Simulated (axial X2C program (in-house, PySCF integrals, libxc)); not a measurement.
# A two-component session on AcH⁺: EOM-IP-CCSD levels

Wanted for AcH⁺: EOM-IP-CCSD levels, at the two-component level.

Computed with an in-house X2C program for linear molecules on PySCF integrals. Level: two-component X2C with atomic mean-field terms, Ac dyall-cv3z, H dyall-v3z.

All values are calculated.

### Step 1. The job

task.json reads:

```json
{"zs": [89, 1], "q": 1, "bas": ["dyall-cv3z", "dyall-v3z"], "r0": 2.18, "eom": "ip", "rq": 0, "thr": -2.0, "nmax": 95, "grid": [1, 0.96, 1.045, 0.92, 1.09, 1.15]}
```

Keys: zs atomic numbers; q charge; bas basis sets; r0 starting distance in Å; eom kind of EOM run; thr threshold in hartree for freezing inner shells (an s shell follows its p shell); nmax most natural virtual spinors; grid distances as factors.

The run is started by

```sh
python soeom.py task.json out
```

Nuclei are Gaussian, cores are contracted, and the Gaunt term is on.

### Step 2. EOM-IP-CCSD at 2.135 Å

Reference: the closed shell AcH; 12 electrons correlated, 94 virtual spinors; roots sought by Ω: 1/2: 4, 3/2: 3, 5/2: 1.

Output:

```text
two-component X2C + atomic mean field  HF
basis functions 219  fitting functions 1036  grid points 5065
iter        total energy     max residual
   1     -25725.523359881     6.10e+00
   2     -25725.831997096     2.41e-02
   3     -25725.833132847     2.35e-02
   4     -25725.833352247     3.76e-03
   5     -25725.833411299     4.07e-03
   6     -25725.833434895     1.89e-03
   7     -25725.833440102     3.98e-04
   8     -25725.833442889     5.10e-04
   9     -25725.833443682     3.88e-04
  10     -25725.833444048     8.11e-05
  11     -25725.833444126     5.74e-05
  12     -25725.833444134     1.81e-05
  13     -25725.833444135     2.19e-06
  14     -25725.833444136     3.47e-06
  15     -25725.833444136     1.32e-06
converged
one-electron -34982.54482779  Coulomb 9712.13442245  exact exchange -450.38158023  xc functional 0.00000000  nuclear repulsion 22.05937788  atomic mean-field constant -27.10083645
correlated 12  virtual 268  natural virtual 94  E(MP2) -0.231539025  MP2 remainder -0.013632986
iter   CCSD correlation   residual
   1     -0.229303947   1.23e-01
   2     -0.236605267   5.43e-02
   3     -0.237461965   2.33e-02
   4     -0.237429465   1.19e-02
   5     -0.237502961   5.98e-03
   6     -0.237546443   3.23e-03
   7     -0.237563186   1.71e-03
   8     -0.237571021   9.77e-04
   9     -0.237563053   5.99e-04
  10     -0.237565350   3.53e-04
  11     -0.237565864   1.42e-04
  12     -0.237567452   5.67e-05
  13     -0.237567496   2.88e-05
  14     -0.237567475   1.46e-05
  15     -0.237567471   6.67e-06
(T) -0.009274004  T1 0.0334  D1 0.0763  max T2 0.124
EOM-IP-CCSD roots
2*Omega      energy/Eh   energy/eV  one-particle weight
    1       0.21805278      5.9335      0.973
    1       0.29467367      8.0185      0.000
    1       0.33096917      9.0061      0.015
    1       0.34510783      9.3909      0.908
    3       0.28083958      7.6420      0.000
    3       0.30208011      8.2200      0.000
    3       0.38028264     10.3480      0.001
    5       0.28873482      7.8569      0.000
```

T1 in the output is the amplitude norm over the root of the electron number; divide by √2 for the Lee–Taylor value.

```
  Ω  vertical IE (eV)  above lowest (cm⁻¹)                           spinor  weight
1/2             5.934                    0  70% Ac sσ, 17% Ac dσ, 10% Ac pσ    0.97
1/2             9.391                27890   58% H sσ, 18% Ac dσ, 13% Ac sσ    0.91
```

Run time: 6.9 s. Hardware: 1 thread of Arm Neoverse V2, shared host; peak memory 0.79 GiB.

### Step 3. EOM-IP-CCSD at 2.050 Å

```
  Ω  vertical IE (eV)  above lowest (cm⁻¹)                          spinor  weight
1/2             5.886                    0  70% Ac sσ, 17% Ac dσ, 9% Ac pσ    0.97
1/2             9.547                29530  57% H sσ, 20% Ac dσ, 13% Ac sσ    0.90
```

It took 7 s on 1 thread of Arm Neoverse V2, shared host; peak memory 0.81 GiB.

### Step 4. EOM-IP-CCSD at 2.231 Å

```
  Ω  vertical IE (eV)  above lowest (cm⁻¹)                           spinor  weight
1/2             5.989                    0  69% Ac sσ, 17% Ac dσ, 11% Ac pσ    0.97
1/2             9.198                25880   59% H sσ, 16% Ac dσ, 14% Ac sσ    0.91
```

Wall time 7.4 s (1 thread of Arm Neoverse V2, shared host); peak memory 0.82 GiB.

### Step 5. EOM-IP-CCSD at 1.964 Å

```
  Ω  vertical IE (eV)  above lowest (cm⁻¹)                          spinor  weight
1/2             5.841                    0  71% Ac sσ, 17% Ac dσ, 8% Ac pσ    0.97
1/2             9.678                30950  55% H sσ, 21% Ac dσ, 12% Ac sσ    0.84
```

Run time: 7.2 s. Hardware: 1 thread of Arm Neoverse V2, shared host; peak memory 0.82 GiB.

### Step 6. EOM-IP-CCSD at 2.455 Å

```
  Ω  vertical IE (eV)  above lowest (cm⁻¹)                           spinor  weight
1/2             6.123                    0  67% Ac sσ, 17% Ac dσ, 12% Ac pσ    0.97
1/2             8.726                20990   60% H sσ, 17% Ac sσ, 13% Ac dσ    0.89
```

Run time: 7.2 s. Hardware: 1 thread of Arm Neoverse V2, shared host; peak memory 0.83 GiB.

### Step 7. Results

| quantity | value |
| --- | --- |
| lowest root at 2.135 Å | Ω = 1/2, 5.934 eV |
| next root led by one particle | Ω = 1/2, about 27890 cm⁻¹ higher |
| T1 of the reference | 0.024 |

In words: Removing an electron from the reference determinant of AcH costs 5.93 eV and empties a spinor of 70% Ac sσ, 17% Ac dσ, 10% Ac pσ. Errors of 0.1 to 0.3 eV are usual at this size, and roots led by higher excitations are left out, so the list is incomplete, and low states of that kind can be missing.
